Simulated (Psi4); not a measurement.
# HfN4H8 (SMILES N[Hf](N)(N)N): TPSSh/def2-SVP (core potential)

What is the vertical ionisation energy of HfN4H8 at TPSSh/def2-SVP (core potential)? 

Program for the calculation: Psi4 1.11.

## (1) The structure to begin with

HfN4H8: 13 atoms, total charge 0, spin state singlet. SMILES: `N[Hf](N)(N)N`. The shape is that of a PBE0-D4/def2-TZVP optimisation. This is one conformer, not always the lowest.

Bond lengths: N1–Hf2 2.048 Å, Hf2–N3 2.048 Å, Hf2–N4 2.048 Å, Hf2–N5 2.048 Å, N1–H6 1.010 Å, N1–H7 1.011 Å, N3–H8 1.011 Å, N3–H9 1.010 Å, N4–H10 1.010 Å, N4–H11 1.011 Å, N5–H12 1.010 Å, N5–H13 1.011 Å. Some angles: N1–Hf2–N3 108.5°, N1–Hf2–N4 109.9°, N1–Hf2–N5 109.9°, N3–Hf2–N4 110.0°, N3–Hf2–N5 110.0°, N4–Hf2–N5 108.5°, Hf2–N1–H6 127.0°, Hf2–N1–H7 124.3°, Hf2–N3–H8 124.3°, Hf2–N3–H9 127.0°.

## (2) Energy and forces at TPSSh/def2-SVP (core potential)

The input, job.dat:

```
memory 2.2 GB

molecule mol {
  0 1
  N     -1.892290     0.539860    -0.567300
  Hf     0.000170    -0.000190     0.000180
  N     -0.092830    -1.827950     0.920030
  N      1.218200    -0.104950    -1.643110
  N      0.766900     1.394050     1.289870
  H     -2.332080     1.439560    -0.439190
  H     -2.571790    -0.096310    -0.961490
  H     -0.819050    -2.103730     1.566890
  H      0.512350    -2.620290     0.761180
  H      0.933270    -0.115740    -2.611560
  H      2.228090    -0.081500    -1.605960
  H      0.882860     1.300200     2.288380
  H      1.166170     2.276990     1.002090
  symmetry c1
}

set basis def2-SVP
set reference rks
set puream true
set e_convergence 1e-09
set d_convergence 1e-08
set scf_type pk
set dft_radial_points 99
set dft_spherical_points 590

E, wfn = gradient("tpssh", return_wfn=True)
oeprop(wfn, "WIBERG_LOWDIN_INDICES", "QUADRUPOLE", "LOWDIN_CHARGES", title="TPSSH")
```

Command:

```
$ psi4 -n 1 job.dat job.out
```

job.out:

```text
[...]
    !!!  WARNING: ECP capability is in beta. Please check occupations closely.  !!!
[...]
  Running in c1 symmetry.
[...]
  Nuclear repulsion =  208.064739135954852
[...]
  Multiplicity = 1
[...]
  Nalpha       = 24
  Nbeta        = 24
[...]
    Number of basis functions: 128
[...]
   @RKS iter   1:  -270.69657805198898   -2.24005e-01   1.24813e-02 ADIIS/DIIS
[...]
   @RKS iter  12:  -271.82068028998572   -5.22959e-12   2.75858e-09 DIIS
[...]
  @RKS Final Energy:  -271.82068028998572
   => Energetics <=
    Nuclear Repulsion Energy =            208.0647391359548521
    One-Electron Energy =                -797.1424673844912832
    Two-Electron Energy =                 350.4453029092861698
    DFT Exchange-Correlation Energy =     -33.1882549507354199
    Empirical Dispersion Energy =           0.0000000000000000
    VV10 Nonlocal Energy =                  0.0000000000000000
    Total Energy =                       -271.8206802899857166
[...]
  -Total Gradient:
     Atom            X                  Y                   Z
    ------   -----------------  -----------------  -----------------
       1       -0.007307330294     0.001079077125    -0.001777333266
       2       -0.000008556096    -0.000004114884     0.000020111459
       3       -0.001333252730    -0.006686089963     0.003300475439
       4        0.005131554592     0.000287642351    -0.005627725069
       5        0.003541792627     0.005339709556     0.004042078621
       6        0.005496113125    -0.008169273171    -0.000584815685
       7        0.007121837123     0.005325531907     0.003864595519
       8        0.006475522820     0.003481595232    -0.006287974800
       9       -0.005084553620     0.008449933572     0.000527736249
      10        0.001325989554     0.000153355014     0.009811593706
      11       -0.009683269843    -0.000130326885     0.000614139718
      12       -0.001720051623    -0.000466881041    -0.009714431701
[...]
 Multipole Moments:
 ------------------------------------------------------------------------------------
     Multipole            Electronic (a.u.)      Nuclear  (a.u.)        Total (a.u.)
 ------------------------------------------------------------------------------------
 L = 1.  Multiply by 2.5417464519 to convert [e a0] to [Debye]
 Dipole X            :          0.0084925           -0.0079493            0.0005432
 Dipole Y            :         -0.0175846            0.0152611           -0.0023235
 Dipole Z            :          0.0129323           -0.0115348            0.0013975
 Magnitude           :                                                    0.0027653
 L = 2.  Multiply by 1.3450342976 to convert [e a0^2] to [Debye ang]
 Quadrupole XX       :       -249.5618594          216.3761715          -33.1856879
 Quadrupole XY       :         -4.3974448            5.0361501            0.6387053
[...]
```

It took 71 s on 1 thread of Intel Xeon 6975P-C (Granite Rapids), shared host; peak memory 0.95 GiB.

## (3) The doublet cation

The input, run.py:

```python
import psi4

psi4.set_memory(2200000000)
psi4.set_num_threads(1)
psi4.core.set_output_file('output.dat', False)

mol = psi4.geometry("""
1 2
N     -1.892290     0.539860    -0.567300
Hf     0.000170    -0.000190     0.000180
N     -0.092830    -1.827950     0.920030
N      1.218200    -0.104950    -1.643110
N      0.766900     1.394050     1.289870
H     -2.332080     1.439560    -0.439190
H     -2.571790    -0.096310    -0.961490
H     -0.819050    -2.103730     1.566890
H      0.512350    -2.620290     0.761180
H      0.933270    -0.115740    -2.611560
H      2.228090    -0.081500    -1.605960
H      0.882860     1.300200     2.288380
H      1.166170     2.276990     1.002090
symmetry c1
no_reorient
no_com
""")

psi4.set_options({
    'reference': 'uks',
    'puream': True,
    'e_convergence': 1e-09,
    'd_convergence': 1e-08,
    'scf_type': 'pk',
    'dft_radial_points': 99,
    'dft_spherical_points': 590,
    'maxiter': 100,
})

result, w = psi4.gradient("tpssh/def2-SVP", return_wfn=True)
print('gradient / Eh bohr^-1')
print(result.np.round(6))
print(f'energy = {w.energy():.10f} Eh')
```

Command:

```
$ python run.py
```

output.dat:

```text
[...]
    !!!  WARNING: ECP capability is in beta. Please check occupations closely.  !!!
[...]
  Running in c1 symmetry.
[...]
  Nuclear repulsion =  208.064739135954824
[...]
  Multiplicity = 2
[...]
  Nalpha       = 24
  Nbeta        = 23
[...]
    Number of basis functions: 128
[...]
   @UKS iter   1:  -270.68862292715187   -1.12540e-01   1.06562e-02 DIIS/ADIIS
[...]
   @UKS iter  28:  -271.52688308443970   -2.84217e-12   7.79947e-09 DIIS
[...]
   @S^2 Observed:                7.656721947E-01
[...]
  @UKS Final Energy:  -271.52688308443970
   => Energetics <=
    Nuclear Repulsion Energy =            208.0647391359548237
    One-Electron Energy =                -787.2753951424413117
    Two-Electron Energy =                 340.5920632389948537
    DFT Exchange-Correlation Energy =     -32.9082903169480829
    Empirical Dispersion Energy =           0.0000000000000000
    VV10 Nonlocal Energy =                  0.0000000000000000
    Total Energy =                       -271.5268830844397030
  UHF NO Occupations:
  HONO-2 :   22  A 1.9974420
  HONO-1 :   23  A 1.9968674
[...]
 Multipole Moments:
 ------------------------------------------------------------------------------------
     Multipole            Electronic (a.u.)      Nuclear  (a.u.)        Total (a.u.)
 ------------------------------------------------------------------------------------
 L = 1.  Multiply by 2.5417464519 to convert [e a0] to [Debye]
 Dipole X            :         -0.0517713            0.0032503           -0.0485209
 Dipole Y            :         -0.0442551            0.0075022           -0.0367529
 Dipole Z            :          0.0136218           -0.0020220            0.0115998
 Magnitude           :                                                    0.0619646
[...]
  -Total Gradient:
     Atom            X                  Y                   Z
    ------   -----------------  -----------------  -----------------
       1       -0.009069244441     0.002209883361     0.002127018021
       2        0.004789548526     0.002923012365    -0.000643799953
       3       -0.001995308123    -0.009279247170    -0.000327336185
       4        0.004637084873    -0.009666768469    -0.007337367673
       5       -0.005222890603     0.009450550374     0.007282845155
       6        0.008584543970    -0.010602786179    -0.004183918259
       7        0.009329830264     0.006171907231     0.007912844871
       8        0.007097855854     0.004466541944    -0.010806900349
       9       -0.005208628243     0.012815238681     0.003603132752
      10        0.002698422591     0.003878807824     0.013478087634
      11       -0.013282021588     0.001694029672     0.000446611210
      12        0.001259585733    -0.001420275807    -0.014133229513
[...]
```

Standard output:

```text
gradient / Eh bohr^-1
[[-0.009069  0.00221   0.002127]
 [ 0.00479   0.002923 -0.000644]
 [-0.001995 -0.009279 -0.000327]
 [ 0.004637 -0.009667 -0.007337]
 [-0.005223  0.009451  0.007283]
 [ 0.008585 -0.010603 -0.004184]
 [ 0.00933   0.006172  0.007913]
 [ 0.007098  0.004467 -0.010807]
 [-0.005209  0.012815  0.003603]
 [ 0.002698  0.003879  0.013478]
 [-0.013282  0.001694  0.000447]
 [ 0.00126  -0.00142  -0.014133]
 [-0.003621 -0.012646  0.002574]]
energy = -271.5268830844 Eh
```

It took 3.3 min on 1 thread of Intel Xeon 6975P-C (Granite Rapids), shared host; peak memory 0.95 GiB.

## (4) Outcome

At TPSSh/def2-SVP (core potential):

| quantity | value |
| --- | --- |
| singlet HfN4H8: total energy | -271.82068 Eh |
| singlet HfN4H8: dipole moment | 0.01 D |
| singlet HfN4H8: HOMO energy | -5.75 eV |
| singlet HfN4H8: LUMO energy | 0.15 eV |
| singlet HfN4H8: HOMO–LUMO gap | 5.89 eV |
| singlet HfN4H8: largest force on an atom | 0.509 eV/Å |
| doublet cation: total energy | -271.52688 Eh |
| doublet cation: HOMO energy (highest over α and β) | -10.73 eV |
| doublet cation: LUMO energy (lowest over α and β) | -10.25 eV |
| doublet cation: ⟨S²⟩ | 0.766 |
| doublet cation: largest force on an atom | 0.735 eV/Å |
| vertical ionisation energy (to the doublet cation) | 7.995 eV |

What this shows: The vertical ionisation energy comes to 7.99 eV (184 kcal/mol). The largest force (singlet HfN4H8) is 0.51 eV/Å: the shape isn't a stationary point for this species at this level. The negative HOMO energy of the first species, 5.75 eV, lies 2.25 eV below that difference.
